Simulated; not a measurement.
# Au: the order of phases at one pressure, part 3 of 4

Aim: bring Au in several structures (fcc, bcc, hcp, dhcp, simple hexagonal, beta tin) to one pressure and rank them by enthalpy. The pressure is set by scaling the first phase. Methods of the runs shown: LAPW. Companion runs by PAW are cited.

DFT PBEsol; a cell built from a prototype (fcc type), not taken from measurement. The steps go on from the part before.

### 4 Hcp relaxed under pressure, LAPW

input.yaml

```yaml
crystal:
  lattice:
    - [2.2851603774, 0.0, 0.0]
    - [-1.1425801887, 1.9790069385, 0.0]
    - [0.0, 0.0, 3.7684118339]
  atoms:
    - { symbol: Au, position: [0.3333333333, 0.6666666667, 0.25] }
    - { symbol: Au, position: [0.6666666667, 0.3333333333, 0.75] }
kpoints:
  mp_grid: { grid: [19, 19, 10] }
scf:
  occupations: { method: fermi_dirac, width: 0.05 }
hamiltonian:
  xc: pbesol
  pseudopotentials: { kind: all_electron, lapw: { basis_error: 0.0005 } }
output:
  forces: true
  stress: true
  eigenvalues: true
relax:
  f_tol: 0.005
  max_steps: 12
  cell: { p_target: 780.0, stress_tol: 0.39 }
```

The run is started by

```console
> dft run input.yaml --threads 1 --pin off --max-ram 3584MiB --backend cpu --events-out ev --progress --plain --runs-dir out
```

Log:

```text
The last accepted step is kept in <dir> (removed where the run ends without a failure and the disk answers)
LAPW: plane waves up to 11.417 Å⁻¹, error target 5.0e-4 eV per atom; small_component_spin mean_spin; Au in spheres of 1.108 Å, 49 of its electrons in bands, Dirac shells []
Engine: dft
Pseudopotentials: kind: all_electron
Pseudopotential: Au, LAPW, valence charge 49, Koelling and Harmon's equation, gaussian nucleus
Functional definition: PBEsol
  exchange = pbesol_x
  correlation = pbesol_c
Crystal: 2 atoms, lattice volume = 17.042 Å³
Basis set: ecut = 496.65728220222087 eV, 403 PW (Γ), exchange–correlation at level 2
Bands: 59, of which v1, the nominal top of the filled ones, is band 49 counted from 1 (48 counted from 0)
Symmetry: 24 space group operations
Space group: P63/mmc (ITA 194), of the structure as read, at distance tolerance 2.6e-5 Å
k-points: 240 of 3610
Non-local potential: Au, projectors of the file, none
Initial density: superposition of atomic densities (chi_scale 0.1, normalization cell)
Initial wavefunctions: plane waves of lowest kinetic energy (no species holds an atomic orbital)
Functional: x = pbesol(κ = 0.804, μ = 0.12345679012345678), c = pbesol(β = 0.046)
iter 1 solved again at ethr=7.50e-5 eV; its pass at ethr=1.00e-1 eV (dr2=7.35e-2 eV) is discarded
SCF iter   1: F=—  HF=-1034144.892829 eV  |F-HF|=—  |Δ(HF+E_count)|=         —  Δρ=3.37e-2  dr2=7.36e-2  ethr=7.50e-5  ⟨swp⟩=3.0  Hψ=90262  notcnv=0
preconditioner: auto → Kerker (q_TF=auto, 3.652 Å⁻¹)  [metal: Δε(μ)=0.049 eV  Ē_g=26.604 eV  σ=0.050 eV  W_gap=0.23  n_scr=22 (ndim 8)  ℏωp=42.2 eV  f_vac=0.000  D(μ)=0.40/eV (n_scr^D=2)]
SCF iter   2: F=—  HF=-1034144.837244 eV  |F-HF|=—  |Δ(HF+E_count)|=   5.56e-2  Δρ=1.86e-2  dr2=2.77e-2  ethr=7.50e-5  ⟨swp⟩=2.0  Hψ=41371  notcnv=0
SCF iter   3: F=—  HF=-1034144.826928 eV  |F-HF|=—  |Δ(HF+E_count)|=   1.03e-2  Δρ=7.58e-3  dr2=6.43e-3  ethr=2.83e-5  ⟨swp⟩=2.0  Hψ=40364  notcnv=0
SCF iter   4: F=—  HF=-1034144.826028 eV  |F-HF|=—  |Δ(HF+E_count)|=   9.00e-4  Δρ=3.35e-3  dr2=1.44e-3  ethr=6.56e-6  ⟨swp⟩=2.0  Hψ=40351  notcnv=0
SCF iter   5: F=—  HF=-1034144.825851 eV  |F-HF|=—  |Δ(HF+E_count)|=   1.77e-4  Δρ=1.26e-3  dr2=1.87e-4  ethr=1.47e-6  ⟨swp⟩=2.0  Hψ=40351  notcnv=0
iter 6 solved again at ethr=5.23e-9 eV; its pass at ethr=1.91e-7 eV (dr2=5.12e-6 eV) is discarded
SCF iter   6: F=—  HF=-1034144.825834 eV  |F-HF|=—  |Δ(HF+E_count)|=   1.63e-5  Δρ=3.04e-4  dr2=5.12e-6  ethr=5.23e-9  ⟨swp⟩=2.0  Hψ=69182  notcnv=0
SCF iter   7: F=-1034144.825835 eV  HF=-1034144.825835 eV  |F-HF|=1.40e-8  |Δ(HF+E_count)|=   2.69e-7  Δρ=3.46e-5  dr2=7.60e-8  ethr=5.22e-9  ⟨swp⟩=2.0  Hψ=40351  notcnv=0
SCF 1 converged in 7 iterations: F = -1034144.825835 eV  dr2 = 7.60e-8
relax step   1: F+E_penalty+E_count = -1034144.82583453 eV  Δ(F+E_penalty+E_count) = +0.000e0 eV  max|allowed force component| = 1.388e-16 eV/Å  Δτ_max = 0.0000 Å  P = +779.576 GPa  Ω = 17.042 Å³  (7 SCF iters, accepted)
Crystal: 2 atoms, lattice volume = 17.034 Å³
Basis set: ecut = 496.81037351716793 eV, 403 PW (Γ), exchange–correlation at level 2
Initial density: handed on by an earlier stage of this run
Initial wavefunctions: those handed on with the density
iter 1 solved again at ethr=5.27e-11 eV; its pass at ethr=1.00e-1 eV (dr2=5.17e-8 eV) is discarded
SCF iter   1: F=—  HF=-1034144.787475 eV  |F-HF|=—  |Δ(HF+E_count)|=         —  Δρ=5.14e-5  dr2=1.76e-7  ethr=5.27e-11  ⟨swp⟩=6.0  Hψ=78954  notcnv=0
preconditioner: auto → Kerker (q_TF=auto, 3.652 Å⁻¹)  [metal: Δε(μ)=0.069 eV  Ē_g=26.724 eV  σ=0.050 eV  W_gap=0.30  n_scr=22 (ndim 8)  ℏωp=42.2 eV  f_vac=0.000  D(μ)=0.39/eV (n_scr^D=2)]
SCF iter   2: F=-1034144.787474 eV  HF=-1034144.787474 eV  |F-HF|=5.72e-8  |Δ(HF+E_count)|=   5.59e-7  Δρ=2.30e-5  dr2=4.53e-8  ethr=5.27e-11  ⟨swp⟩=3.0  Hψ=41819  notcnv=0
SCF 2 converged in 2 iterations: F = -1034144.787474 eV  dr2 = 4.53e-8
relax step   2: F+E_penalty+E_count = -1034144.78747397 eV  Δ(F+E_penalty+E_count) = +3.836e-2 eV  max|allowed force component| = 9.714e-17 eV/Å  Δτ_max = 0.0000 Å  P = +781.000 GPa  Ω = 17.034 Å³  (2 SCF iters, rejected (line search))
Crystal: 2 atoms, lattice volume = 17.040 Å³
Basis set: ecut = 496.7029718431809 eV, 403 PW (Γ), exchange–correlation at level 2
iter 1 solved again at ethr=4.69e-11 eV; its pass at ethr=1.00e-1 eV (dr2=4.59e-8 eV) is discarded
SCF iter   1: F=—  HF=-1034144.814390 eV  |F-HF|=—  |Δ(HF+E_count)|=         —  Δρ=2.10e-5  dr2=3.98e-8  ethr=4.69e-11  ⟨swp⟩=5.9  Hψ=78223  notcnv=0
preconditioner: auto → Kerker (q_TF=auto, 3.652 Å⁻¹)  [metal: Δε(μ)=0.069 eV  Ē_g=26.718 eV  σ=0.050 eV  W_gap=0.30  n_scr=22 (ndim 8)  ℏωp=42.2 eV  f_vac=0.000  D(μ)=0.39/eV (n_scr^D=2)]
SCF iter   2: F=-1034144.814390 eV  HF=-1034144.814390 eV  |F-HF|=1.94e-8  |Δ(HF+E_count)|=   1.75e-7  Δρ=1.06e-5  dr2=1.10e-8  ethr=4.06e-11  ⟨swp⟩=2.7  Hψ=40607  notcnv=0
SCF 3 converged in 2 iterations: F = -1034144.814390 eV  dr2 = 1.10e-8
relax step   3: F+E_penalty+E_count = -1034144.81439022 eV  Δ(F+E_penalty+E_count) = +1.144e-2 eV  max|allowed force component| = 2.961e-16 eV/Å  Δτ_max = 0.0000 Å  P = +780.002 GPa  Ω = 17.040 Å³  (2 SCF iters, accepted)
iter 1 solved again at ethr=1.11e-11 eV; its pass at ethr=1.00e-1 eV (dr2=1.09e-8 eV) is discarded
SCF iter   1: F=—  HF=-1034144.814390 eV  |F-HF|=—  |Δ(HF+E_count)|=         —  Δρ=1.05e-5  dr2=1.08e-8  ethr=2.44e-11 (applied; sched 1.11e-11)  ⟨swp⟩=3.2  Hψ=67710  notcnv=0
SCF iter   2: F=-1034144.814390 eV  HF=-1034144.814390 eV  |F-HF|=3.96e-9  |Δ(HF+E_count)|=   5.94e-9  Δρ=7.17e-6  dr2=5.34e-9  ethr=1.83e-11 (applied; sched 1.11e-11)  ⟨swp⟩=2.0  Hψ=40351  notcnv=0
SCF 4 converged in 2 iterations: F = -1034144.814390 eV  dr2 = 5.34e-9
relax step   4: F+E_penalty+E_count = -1034144.81439022 eV  Δ(F+E_penalty+E_count) = -2.794e-9 eV  max|allowed force component| = 2.961e-16 eV/Å  Δτ_max = 0.0000 Å  P = +780.002 GPa  Ω = 17.040 Å³  stress off target by 8.37e-3 GPa  SCF on the basis re-selected at this cell (its energy is not comparable with the rows above)  (2 SCF iters)
basis re-selected at this cell: Δ(F+E_penalty+E_count) = -2.794e-9 eV, ΔP = +0.000 GPa vs the last step (what re-selecting the basis moved, after the strain that the cell walked since its last selection, with what the two solves' SCF thresholds leave and, on support functions, any second-order correction that the steps lacked; it is no measure of the basis error at this ecutwfc). This SCF's stress stands 8.37e-3 GPa from its target on what of the cell is left free (relax.cell.stress_tol is 3.90e-1 GPa) and its largest allowed force component is 2.96e-16 eV/Å (relax.f_tol is 5.00e-3 eV/Å): within both
SCF converged after 2 iterations
Free energy (F): -1034144.814390 eV
Harris-Foulkes:  -1034144.814390 eV  (|F-HF|=3.96e-9)
Internal energy: -1034144.811264 eV  (E = F + TS)
E sigma→0 (E₀):  -1034144.812827 eV
Entropy (-TS):   -0.003126 eV (-1.563 meV/atom)
Fermi energy:    58.307185 eV
--- Per-component energies (eV) ---
  E_band       = -11091.603501
  E_kinetic    = 1178841.717472
  E_xc         = -19578.323431
  E_electrostatic = -2193408.205305  (all electrons and nuclei)
  E_smearing   = -0.003126  (= −TS)
  E_closure    = 0.000000  (closes the sum)
  E_atoms      = -1034157.510330  (free atoms, spherical and without spin; not in F)
  Σ components = -1034144.814390   (vs F -1034144.814390, Δ=0.00e0)
  Basis errors (estimates in eV, not in F): energy 1.2e-4 per atom: plane waves 1.1e-4 (5.7e-5 summed), levels above the bands 3.2e-225, relativity 2.5e-8, radial functions 6.3e-6, core shells 6.5e-7; eigenvalues (radial functions only) 9.6e-7; not estimated: angular momenta, meshes, grids; target (lapw.basis_error) 5.0e-4; muffin-tin radii Au 1.108 Å
--- Forces (eV/Å), atoms counted from 1 ---
  atom   1  Au     0.00000000     0.00000000    -0.00000000
  atom   2  Au    -0.00000000    -0.00000000     0.00000000
  max |Σ_I F_I| component: 7.40e-17 eV/Å
--- Stress (GPa, compression-positive) ---
      780.007472       0.000000      -0.000000
        0.000000     780.007472       0.000000
       -0.000000       0.000000     779.991635
  P = ⅓ Tr σ = 780.0022 GPa (7800.022 kbar)
--- Band table (eV; the first three rows and the last of 240) ---
  k-point 0: bands = ["-487.9185", "-487.9185", "-487.9123", "-487.9123", "-487.9123", "-487.9123", "-268.1150", "-268.1149", "-268.1032", "-268.1032", "-268.1032", "-268.1032", "-268.1014", "-268.1014", "-268.1013", "-268.1013", "-52.1797", "-51.8555", "-24.1640", "-24.1571", "-24.1561", "-24.1503", "-24.1500", "-24.1500", "-24.1418", "-24.1418", "-24.1402", "-24.1402", "-24.1361", "-24.1361", "-24.1293", "-24.1283", "-5.2653", "-2.9098", "-2.9098", "-2.6082", "-2.5678", "-2.5678", "37.7948", "40.1342", "46.0223", "46.4511", "46.4511", "47.5983", "47.5983", "49.3269", "49.3269", "52.9511", "53.8537", "53.8537", "65.8091", "68.0873", "70.3630", "73.0467", "80.0856", "80.0856", "82.3132", "82.7973", "82.7973"]
  k-point 1: bands = ["-487.9185", "-487.9185", "-487.9123", "-487.9123", "-487.9123", "-487.9123", "-268.1150", "-268.1149", "-268.1032", "-268.1032", "-268.1032", "-268.1032", "-268.1014", "-268.1014", "-268.1013", "-268.1013", "-52.1719", "-51.8636", "-24.1639", "-24.1568", "-24.1564", "-24.1505", "-24.1505", "-24.1504", "-24.1415", "-24.1415", "-24.1410", "-24.1410", "-24.1351", "-24.1351", "-24.1293", "-24.1283", "-5.2058", "-2.9016", "-2.9016", "-2.6798", "-2.5763", "-2.5763", "37.9795", "40.1899", "45.9430", "46.3798", "46.3798", "47.5003", "47.5003", "49.5543", "49.5543", "52.3487", "53.8631", "53.8631", "66.5267", "67.6451", "71.2326", "72.4922", "78.9571", "78.9571", "83.1770", "84.4233", "84.4233"]
  k-point 2: bands = ["-487.9185", "-487.9185", "-487.9123", "-487.9123", "-487.9123", "-487.9123", "-268.1149", "-268.1149", "-268.1032", "-268.1032", "-268.1032", "-268.1032", "-268.1014", "-268.1014", "-268.1013", "-268.1013", "-52.1493", "-51.8870", "-24.1635", "-24.1571", "-24.1562", "-24.1512", "-24.1512", "-24.1507", "-24.1440", "-24.1440", "-24.1391", "-24.1391", "-24.1338", "-24.1338", "-24.1292", "-24.1284", "-5.0316", "-2.8852", "-2.8776", "-2.8776", "-2.6009", "-2.6009", "38.5038", "40.3427", "45.7437", "46.2430", "46.2430", "47.2430", "47.2430", "50.1452", "50.1452", "50.8779", "53.8384", "53.8384", "67.1166", "68.3477", "71.2609", "72.9714", "77.6180", "77.6180", "83.5741", "83.5741", "85.3037"]
  k-point 239: bands = ["-487.9185", "-487.9185", "-487.9123", "-487.9123", "-487.9123", "-487.9123", "-268.1149", "-268.1149", "-268.1032", "-268.1032", "-268.1032", "-268.1032", "-268.1013", "-268.1013", "-268.1013", "-268.1013", "-51.7559", "-51.7559", "-24.1550", "-24.1550", "-24.1514", "-24.1514", "-24.1508", "-24.1508", "-24.1499", "-24.1499", "-24.1390", "-24.1390", "-24.1370", "-24.1370", "-24.1359", "-24.1359", "-4.7632", "-4.7632", "-4.2142", "-4.2142", "-3.0949", "-3.0949", "42.5229", "42.5229", "44.2196", "44.2196", "46.7324", "46.7324", "48.9750", "48.9750", "54.0591", "54.0591", "65.0860", "65.0860", "67.1968", "67.1968", "69.9401", "69.9401", "78.2531", "78.2531", "80.6666", "80.6666", "83.9962"]
--- Relaxed structure (3 steps of the walk, 2 accepted, 1 SCFs on fresh bases) ---
  F+E_penalty+E_count = -1034144.81439022 eV   max|allowed force component| = 2.961e-16 eV/Å   (the final SCF, on the basis selected at the relaxed cell)
  cell:  # Å, volume = 17.0397 Å³
    - [2.285068892189775, 0.0, -2.850351808957957e-35]
    - [-1.1425344460948874, 1.9789277100339098, -3.5117782480820616e-35]
    - [-4.7004576107749673e-35, -9.400915221549935e-35, 3.7681935942722236]
  atoms:
    - { symbol: Au, position: [0.3333333333333333, 0.6666666666666666, 0.25] }
    - { symbol: Au, position: [0.6666666666666666, 0.3333333333333333, 0.7500000000000001] }
```

It took 6 min on 1 thread of Arm Neoverse V2, shared host; peak memory 1.3 GiB.

The steps of the relaxation:

| step | energy from step 1 (eV/cell) | largest force component (eV/Å) | pressure (GPa) | volume (Å³) |
| --- | --- | --- | --- | --- |
| 1 | 0.0000 | 0.0000 | 779.58 | 17.04 |
| 2x | 0.0384 | 0.0000 | 781.00 | 17.03 |
| 3 | 0.0114 | 0.0000 | 780.00 | 17.04 |
| 4 | 0.0114 | 0.0000 | 780.00 | 17.04 |

Step 1 is the start. Step 4 repeats the geometry before on a plane-wave basis chosen anew for that cell, so the energy can jump there without any move; the table keeps such jumps. 1 step was tried and not accepted (2; marked x where the table lists them).

| input's cell | before | after | change |
| --- | --- | --- | --- |
| a (Å) | 2.285 | 2.285 | -0.0 % |
| b (Å) | 2.285 | 2.285 | -0.0 % |
| c (Å) | 3.768 | 3.768 | -0.0 % |
| volume (Å³/atom) | 8.52 | 8.52 | -0.0 % |

In short: pressure 780.00 GPa; no gap.

### 5 Dhcp at the cell that PAW relaxed, LAPW

input.yaml

```yaml
crystal:
  lattice:
    - [2.2862459061, 0.0, 0.0]
    - [-1.1431229531, 1.979947034, 0.0]
    - [0.0, 0.0, 7.5314831999]
  atoms:
    - { symbol: Au, position: [0.0, 0.0, 0.0] }
    - { symbol: Au, position: [0.0, 0.0, 0.5] }
    - { symbol: Au, position: [0.3333333333, 0.6666666667, 0.25] }
    - { symbol: Au, position: [0.6666666667, 0.3333333333, 0.75] }
kpoints:
  mp_grid: { grid: [16, 16, 5] }
scf:
  occupations: { method: fermi_dirac, width: 0.05 }
hamiltonian:
  xc: pbesol
  pseudopotentials: { kind: all_electron, lapw: { basis_error: 0.0005 } }
output:
  forces: true
  stress: true
  eigenvalues: true
  populations: true
```

The run is started by

```console
> dft run input.yaml --threads 1 --pin off --max-ram 3584MiB --backend cpu --events-out ev --progress --plain --runs-dir out
```

Log, cut to the lines that bear on the results:

```text
Au: projections on atomic orbitals take those of the free atom 1s2 2s2 2p6 3s2 3p6 3d10 4s2 4p6 4d10 4f14 5s2 5p6 5d10 6s1, of charge +0.00 (hamiltonian.pseudopotentials.projection_atoms)
LAPW: plane waves up to 10.989 Å⁻¹, error target 5.0e-4 eV per atom; small_component_spin mean_spin; Au in spheres of 1.143 Å, 49 of its electrons in bands, Dirac shells []
[...]
[... 1 set-up line as earlier in the session ...]
[...]
--- Stress (GPa, compression-positive) ---
      779.566139       0.000000      -0.000000
        0.000000     779.566139      -0.000000
       -0.000000      -0.000000     779.513936
  P = ⅓ Tr σ = 779.5487 GPa (7795.487 kbar)
--- Band table (eV; the first three rows and the last of 90) ---
[...]
--- Löwdin populations: 4 sites ---
  site symbol       q [e]
     0     Au     78.7772
     1     Au     78.7772
     2     Au     78.7754
     3     Au     78.7754
  spilling = 0.002831 (of n_electrons = 316.000000)
```

It took 5.8 min on 1 thread of Arm Neoverse V2, shared host; peak memory 1.6 GiB.

This run gives: pressure 779.55 GPa; no gap.

(Part 3 of 4 ends here.)
